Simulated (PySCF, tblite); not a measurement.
**C7H12SSi: geometry, infrared bands and NMR shifts**

Wanted: the infrared bands and NMR shifts of C7H12SSi (`CSC1=C[SiH2][C@H]2C[C@@H]1C2`), by calculation.

Programs: tblite 0.8.0 and PySCF 2.14.0, with density-fitted response routines of our own. Each step states its level of theory. These are calculated values for one molecule in the gas phase, unless marked as measured. Atoms count from 0, in the outputs and in this text.

## 1. Starting geometry

21 atoms, charge 0, multiplicity 1; geometry from: force field or distance geometry start.

Bonds of the start (Å): C0–S1 1.80, S1–C2 1.76, C2–C3 1.37, C3–Si4 1.86, Si4–C5 1.88, C5–C6 1.51, C6–C7 1.50, C7–C8 1.48, C7–C2 1.51, C8–C5 1.54, C0–H9 1.10, C0–H10 1.11, C0–H11 1.12, C3–H12 1.07, Si4–H13 1.46, Si4–H14 1.48, C5–H15 1.06, C6–H16 1.11, C6–H17 1.12, C7–H18 1.12, C8–H19 1.11, C8–H20 1.11.

## 2. Relaxing the molecule with GFN2-xTB

What the job is given:

```
{"job": {"kind": "relax", "xc": "GFN2-xTB", "basis": "xTB"}, "charge": 0, "multiplicity": 1}
C      3.664700     0.168700     0.280100
S      2.244900    -0.316100     1.274900
C      0.680900    -0.108600     0.498700
C      0.541300     0.396500    -0.765500
Si    -1.161400     0.552500    -1.504500
C     -2.270400    -0.118700    -0.143200
C     -1.522900    -1.333200     0.345000
C     -0.627400    -0.448700     1.160400
C     -1.678600     0.591700     1.085200
H      3.419100     0.850800    -0.543700
H      4.403500     0.629900     0.966300
H      4.176600    -0.752200    -0.109500
H      1.422000     0.685100    -1.299300
H     -1.279200    -0.203900    -2.749700
H     -1.510200     1.981900    -1.646900
H     -3.318700    -0.132100    -0.270600
H     -2.084000    -2.008300     1.027300
H     -0.914400    -1.867400    -0.429100
H     -0.480300    -0.772700     2.217600
H     -2.376700     0.608500     1.954300
H     -1.337700     1.613100     0.806700
```

Started as:

```console
$ OMP_NUM_THREADS=1 python probes_run.py task.json out
```

The driver reads the jobs from task.json and runs them one after another.

What it wrote:

```text
step      E/eV     max force
  0    -707.78605    3.140
  1    -708.09569    1.806
  2    -708.16610    0.667
  3    -708.23249    0.616
  4    -708.29998    0.659
  5    -708.33729    0.450
  6    -708.36991    0.370
  7    -708.39198    0.312
  8    -708.41321    0.305
  9    -708.43279    0.312
 10    -708.45177    0.268
 11    -708.46789    0.290
 12    -708.47974    0.281
 13    -708.48746    0.162
 14    -708.49224    0.131
 15    -708.49524    0.108
 16    -708.49732    0.100
 17    -708.49880    0.088
 18    -708.50001    0.081
 19    -708.50111    0.071
 20    -708.50204    0.066
 21    -708.50277    0.065
 22    -708.50343    0.060
 23    -708.50413    0.063
 24    -708.50495    0.065
 25    -708.50583    0.076
 26    -708.50679    0.080
 27    -708.50793    0.090
 28    -708.50948    0.110
 29    -708.51146    0.117
 30    -708.51351    0.140
 31    -708.51530    0.114
 32    -708.51680    0.081
 33    -708.51848    0.113
 34    -708.52091    0.118
 35    -708.52378    0.159
 36    -708.52611    0.135
 37    -708.52770    0.084
 38    -708.52883    0.109
 39    -708.53012    0.094
 40    -708.53153    0.118
 41    -708.53360    0.132
 42    -708.53511    0.134
 43    -708.53828    0.131
 44    -708.54197    0.137
 45    -708.54575    0.159
 46    -708.54447    0.399
 47    -708.55016    0.113
 48    -708.55189    0.077
 49    -708.55405    0.062
 50    -708.55630    0.096
 51    -708.55746    0.097
 52    -708.55859    0.057
 53    -708.55926    0.050
 54    -708.55999    0.056
 55    -708.56080    0.067
 56    -708.56158    0.072
 57    -708.56224    0.058
 58    -708.56286    0.052
 59    -708.56352    0.058
 60    -708.56412    0.059
 61    -708.56455    0.042
 62    -708.56482    0.039
 63    -708.56510    0.038
 64    -708.56535    0.033
 65    -708.56554    0.028
 66    -708.56568    0.028
 67    -708.56582    0.028
 68    -708.56596    0.025
 69    -708.56606    0.023
 70    -708.56613    0.016
 71    -708.56618    0.016
 72    -708.56624    0.014
 73    -708.56628    0.015
 74    -708.56630    0.010
 75    -708.56632    0.008
```

The steps of the relaxation: (not every step is listed)

```csv
step,energy from step 0 (eV),largest force (eV/Å)
0,0.0000,3.1401
1,-0.3096,1.8055
2,-0.3800,0.6671
3,-0.4464,0.6160
4,-0.5139,0.6590
5,-0.5512,0.4498
6,-0.5839,0.3704
7,-0.6059,0.3123
8,-0.6272,0.3048
14,-0.7062,0.1309
20,-0.7160,0.0656
26,-0.7207,0.0797
32,-0.7307,0.0806
38,-0.7428,0.1094
44,-0.7559,0.1371
50,-0.7702,0.0961
56,-0.7755,0.0718
62,-0.7788,0.0386
68,-0.7799,0.0255
70,-0.7801,0.0164
71,-0.7801,0.0156
72,-0.7802,0.0136
73,-0.7802,0.0150
74,-0.7802,0.0105
75,-0.7803,0.0078
```

Distances of close pairs at the start and the end, largest changes first:

```csv
bond,before (Å),after (Å),change (Å)
C7–C8,1.481,1.539,+0.058
C6–C7,1.500,1.539,+0.039
C0–H11,1.123,1.086,-0.037
C2–C3,1.369,1.335,-0.034
C5–H15,1.056,1.089,+0.033
C6–H17,1.120,1.089,-0.031
C5–C6,1.507,1.536,+0.029
C8–H19,1.115,1.090,-0.025
```

The next job starts from the end point, and lists it.

## 3. Harmonic vibrations with GFN2-xTB

What the job is given:

```
{"job": {"kind": "ir", "xc": "GFN2-xTB", "basis": "xTB"}, "charge": 0, "multiplicity": 1}
C      3.476594     0.251541     0.300049
S      2.149870    -0.317868     1.398436
C      0.681963    -0.097593     0.445448
C      0.621200     0.347444    -0.811310
Si    -1.067161     0.516506    -1.606147
C     -2.125372    -0.076103    -0.147001
C     -1.486426    -1.363863     0.394427
C     -0.547179    -0.466334     1.219103
C     -1.619168     0.633647     1.117818
H      3.306618     1.289885     0.030237
H      4.396423     0.161479     0.869258
H      3.521372    -0.379738    -0.582798
H      1.518536     0.608780    -1.350332
H     -1.223486    -0.367441    -2.766762
H     -1.372486     1.909572    -1.950758
H     -3.203147    -0.090381    -0.301048
H     -2.159974    -1.932887     1.034759
H     -1.013677    -2.036492    -0.320367
H     -0.278119    -0.810682     2.219528
H     -2.327544     0.580958     1.944343
H     -1.257756     1.656514     1.017348
```

What it wrote:

```text
mode    cm-1     km/mol
  1      54.8      2.86
  2     120.0      0.90
  3     176.9      1.20
  4     178.9      0.50
  5     211.4      0.24
  6     274.2      0.23
  7     293.3      0.07
  8     326.0      2.30
  9     343.7     12.23
 10     410.6     10.65
 11     501.8     74.18
 12     541.2      0.76
 13     569.0     21.99
 14     629.4    141.93
 15     682.6     20.80
 16     729.7    104.05
 17     740.7     53.42
 18     767.5     24.69
 19     773.7    276.87
 20     826.1     98.09
 21     850.8     23.06
 22     867.3      0.12
 23     928.0     14.37
 24     936.6      0.94
 25     955.1     19.55
 26    1001.0      0.13
 27    1009.2     17.69
 28    1027.7      3.68
 29    1037.9     22.08
 30    1064.3      2.01
 31    1112.3      7.32
 32    1124.0      0.94
 33    1164.0      0.80
 34    1224.4     38.96
 35    1225.8      1.39
 36    1235.8      0.01
 37    1248.7      4.17
 38    1261.9      6.77
 39    1310.2      2.13
 40    1323.6     11.00
 41    1450.1      5.86
 42    1452.1      7.69
 43    1481.6      0.45
 44    1494.5      1.54
 45    1607.2    206.93
 46    2224.7    478.72
 47    2233.3    254.30
 48    2960.6     36.16
 49    2974.0     67.09
 50    2976.4     18.53
 51    2983.0     58.62
 52    2990.5     82.00
 53    2995.0     67.98
 54    3025.0      3.17
 55    3031.2      8.57
 56    3057.2      3.43
 57    3078.3     32.49
```

The strongest bands and the atoms that carry them (share of the mass-weighted mode):

```csv
cm⁻¹,km/mol,atoms
629,141.9,"H13 40 %, H14 40 %"
730,104.0,"C0 34 %, S1 19 %"
774,276.9,"H13 44 %, H14 44 %"
826,98.1,"C3 46 %, Si4 19 %, H12 10 %"
1607,206.9,"C2 55 %, C3 41 %"
2225,478.7,"H13 52 %, H14 43 %"
2233,254.3,"H14 53 %, H13 44 %"
2990,82.0,"H19 30 %, H20 24 %, H16 23 %, H17 19 %"
```

## 4. Chemical shifts: PBE0/pcSseg-1

Settings changed since step 3:

```diff
@@ -1,2 +1,2 @@
-{"job": {"kind": "ir", "xc": "GFN2-xTB", "basis": "xTB"}, "charge": 0, "multiplicity": 1}
+{"job": {"kind": "nmr", "xc": "PBE0", "basis": "pcSseg-1"}, "charge": 0, "multiplicity": 1}
 C      3.476594     0.251541     0.300049
```

Method: GIAO PBE0/pcSseg-1 NMR shielding, non-relativistic, gas phase.

What it wrote:

```text
coarse grid: 18296 points
cycle   1  E = -960.8423742619  dE =  1.265e+00  |g| = 4.515e-01  |ddm| = 4.313e+00
cycle   2  E = -960.8088074099  dE =  3.357e-02  |g| = 5.828e-01  |ddm| = 1.006e+00
cycle   3  E = -960.8950754245  dE = -8.627e-02  |g| = 8.257e-02  |ddm| = 6.733e-01
cycle   4  E = -960.8966401593  dE = -1.565e-03  |g| = 3.662e-02  |ddm| = 1.605e-01
cycle   5  E = -960.8969758071  dE = -3.356e-04  |g| = 1.364e-02  |ddm| = 5.592e-02
cycle   6  E = -960.8970183435  dE = -4.254e-05  |g| = 3.773e-03  |ddm| = 1.594e-02
cycle   7  E = -960.8970216991  dE = -3.356e-06  |g| = 7.964e-04  |ddm| = 4.418e-03
final grid: 166592 points
cycle   8  E = -960.9554064299  dE = -4.749e-05  |g| = 1.078e-02  |ddm| = 4.624e-02
cycle   9  E = -960.9553804881  dE =  2.594e-05  |g| = 1.480e-02  |ddm| = 2.413e-02
cycle  10  E = -960.9554354642  dE = -5.498e-05  |g| = 1.029e-03  |ddm| = 1.578e-02
cycle  11  E = -960.9554357090  dE = -2.448e-07  |g| = 3.535e-04  |ddm| = 1.745e-03
cycle  12  E = -960.9554357424  dE = -3.335e-08  |g| = 6.757e-05  |ddm| = 4.375e-04
cycle  13  E = -960.9554357435  dE = -1.077e-09  |g| = 2.566e-05  |ddm| = 1.051e-04
cycle  14  E = -960.9554357436  dE = -1.696e-10  |g| = 5.148e-06  |ddm| = 3.411e-05
converged SCF energy = -960.9554357436

GIAO shielding tensors (ppm)
atom      isotropic    diamagn.    paramagn.     s11        s22        s33       span
  0 C      167.402     252.004     -84.602    159.054    160.097    183.055     24.002
  1 S      438.344    1057.091    -618.747    246.761    381.219    687.051    440.290
  2 C        7.031     258.335    -251.304   -107.400     -0.931    129.426    236.826
  3 C       86.734     256.821    -170.087    -16.789     89.028    187.965    204.755
  4 Si     393.837     879.767    -485.930    368.894    382.516    430.101     61.207
  5 C      170.430     256.653     -86.223    149.023    179.404    182.862     33.839
  6 C      150.511     249.794     -99.283    133.858    154.351    163.323     29.465
  7 C      144.187     245.162    -100.976    137.130    145.365    150.065     12.935
  8 C      150.162     249.912     -99.751    133.034    154.323    163.128     30.094
  9 H       29.504      30.833      -1.328     24.854     27.369     36.290     11.435
 10 H       29.629      27.661       1.968     24.703     26.577     37.606     12.902
 11 H       29.453      30.728      -1.276     24.763     27.179     36.416     11.654
 12 H       26.920      34.147      -7.228     23.779     25.910     31.070      7.291
 13 H       27.088      28.704      -1.615     23.998     24.433     32.833      8.835
 14 H       27.092      28.714      -1.622     24.006     24.448     32.822      8.816
 15 H       29.917      31.478      -1.561     25.260     26.991     37.500     12.240
 16 H       29.070      31.565      -2.495     25.992     26.619     34.597      8.605
 17 H       29.886      30.833      -0.948     26.487     27.731     35.440      8.953
 18 H       29.371      32.626      -3.255     23.133     30.803     34.176     11.043
 19 H       29.062      31.580      -2.518     25.978     26.632     34.576      8.598
 20 H       29.908      30.861      -0.953     26.523     27.771     35.431      8.909
```

Wall time 85 s (1 thread of Arm Neoverse N1, shared host); peak memory 1.1 GiB.

The references, computed at this level on geometries of the same kind, shield at (ppm): ¹H TMS 31.72, ¹³C TMS 186.9, ²⁹Si TMS 349.2, ³³S CS2 504. Their shielding less the atom's gives the shift. The references are single molecules in the gas phase. Atoms listed in one row are averaged.

```csv
atoms,environment,σ (ppm),δ (ppm),δ scaled to CDCl3
C2,fully substituted alkene carbon,7.0,179.9,169.3
C3,alkene CH,86.7,100.2,95.9
C7,allylic sp3 CH,144.2,42.7,39.8
"C6, C8",sp3 CH2 in a ring,150.3,36.6,33.8
C0,methyl carbon bonded to S,167.4,19.5,12.7
C5,sp3 CH bonded to Si,170.4,16.5,14.2
H12,hydrogen on an alkene CH,26.92,4.80,4.63
"H13, H14","hydrogen on a silicon bonded to 2 C, in a 6-membered ring",27.09,4.63,–
"H16, H19",hydrogen on an sp3 CH2 in a ring,29.07,2.65,2.60
H18,hydrogen on an allylic sp3 CH,29.37,2.35,2.32
"H9, H10, H11",hydrogen on a methyl carbon bonded to S,29.53,2.19,2.17
"H17, H20",hydrogen on an sp3 CH2 in a ring,29.90,1.82,1.82
H15,hydrogen on an sp3 CH bonded to Si,29.92,1.80,1.80
S1,sulfide sulfur,438,65,–
Si4,"silicon bonded to 2 C, 2 H, in a 6-membered ring",393.8,-44.7,–
```

The scaled column applies a straight-line fit of computed shieldings to shifts measured in CDCl3, with any fitted terms for Cl, Br or S neighbours (root-mean-square error 0.16 ppm for H, 1.9 ppm for C).

The run also stored atomic charges by several schemes (e):

```csv
atoms,Mulliken,IAO,Hirshfeld,ESP fit
C0,-0.40,-0.51,-0.12,-0.35
S1,0.08,0.16,0.03,-0.15
C2,-0.27,-0.07,0.00,-0.06
C3,-0.34,-0.51,-0.18,-0.21
Si4,0.70,0.75,0.33,0.24
C5,-0.52,-0.38,-0.11,0.05
"C6, C8",-0.06,-0.25,-0.07,-0.36
C7,-0.27,-0.12,-0.03,0.16
```

Mayer bond orders: C0–S1 1.01, S1–C2 1.09, C2–C3 1.79, C3–Si4 0.90, Si4–C5 0.88, C5–C6 0.97, C6–C7 0.96, C7–C8 0.96, C7–C2 0.96, C8–C5 0.97.

Ring of atoms C2, C3, Si4, C5, C6, C7: NICS(0) 0.9, NICS(1) -2.8, NICS(1)zz 0.9 ppm.

Ring of atoms C5, C6, C7, C8: NICS(0) -1.2, NICS(1) -0.1, NICS(1)zz 0.0 ppm.

## 5. Results

| quantity | value |
| --- | --- |
| strongest single infrared mode (GFN2-xTB) | 2225 cm⁻¹, 479 km/mol |
| zero-point energy (GFN2-xTB) | 104.5 kcal/mol |
| ¹³C shifts against TMS (PBE0/pcSseg-1) | 179.9, 100.2, 42.7, 36.6, 19.5, 16.5 ppm |
| ¹H shifts against TMS (PBE0/pcSseg-1) | 4.80, 4.63, 2.65, 2.35, 2.19, 1.82, 1.80 ppm |
| ³³S shifts against CS2 (PBE0/pcSseg-1) | 65 ppm |
| ²⁹Si shifts against TMS (PBE0/pcSseg-1) | -44.7 ppm |

In words: Over 75 steps the energy fell by 0.780 eV; of the bonded pairs, C7–C8 changed most, 1.481 to 1.539 Å. No mode is imaginary among the 57: a minimum at this level. The strongest single mode, at 2225 cm⁻¹, moves mainly H13 and H14. Unscaled tight-binding wavenumbers are off by several per cent, some by more. Its intensities can rank the bands wrongly. H12 (hydrogen on an alkene CH) lies farthest downfield among hydrogen, at 4.80 ppm; olefinic region. At PBE0/pcSseg-1: The largest span, 440 ppm, is at S1, where the paramagnetic term is -619 ppm.
